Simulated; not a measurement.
## C₂H₄FNSi, SMILES FC1C=N[SiH2]1: vertical energies of changing the electron count, step by step

Program: the DFT code, driven from Python.

Run as a notebook:

**Cell 1**
```python
import dft
```

**Cell 2**
```python
def total_energy(molecule, charge=0, unpaired=0):
    calc = (
        molecule.calculation()
        .basis(gaussian="6-31G*")
        .functional("pbe0")
    )
    if charge:
        calc = calc.charge(charge)
    if unpaired:
        calc = calc.spin("collinear", total=unpaired)
    return calc.run(threads=1).report["free_energy_ev"]

geometry_ang = [
    ("F", (-1.415, 0.9226, 0.8878)),
    ("C", (-0.5011, 0.715, -0.0353)),
    ("C", (0.8358, 0.55, 0.6398)),
    ("N", (1.3076, -0.641, 0.3453)),
    ("Si", (-0.2209, -1.0452, -0.5406)),
    ("H", (-0.4771, 1.4646, -0.8484)),
    ("H", (1.4067, 1.324, 1.2483)),
    ("H", (0.1327, -1.2682, -1.9576)),
    ("H", (-0.9803, -2.0679, 0.2435)),
]
c2h4fnsi = dft.Crystal.molecule()
for symbol, xyz in geometry_ang:
    c2h4fnsi = c2h4fnsi.atom(symbol, xyz)
```

**Cell 3**
```python
# delta-SCF style differences, no relaxation
parent = total_energy(c2h4fnsi, 0, 0)
cation = total_energy(c2h4fnsi, 1, 1)
print(f"E(N)   = {parent:.5f} eV")
print(f"E(N-1) = {cation:.5f} eV  (1 unpaired)")
print(f"vertical ionisation energy {cation - parent:.3f} eV")
```
Output:
```text
E(N)   = -14210.94340 eV
E(N-1) = -14201.75157 eV  (1 unpaired)
vertical ionisation energy 9.192 eV
```

At this unrelaxed geometry removing an electron costs 9.19 eV.

Total energies depend on the basis set; only differences at equal settings carry meaning. The geometry is a force-field or estimated start, not a minimum of this method, and the basis set is short of its limit. All parts are taken at fixed geometry, without zero-point energy. At an unrelaxed start these energies can be a whole eV from those at the minimum, and a small affinity can change sign. Finished in 11 s on 1 thread of Arm Neoverse V1 (shared host), peak memory 0.28 GiB.
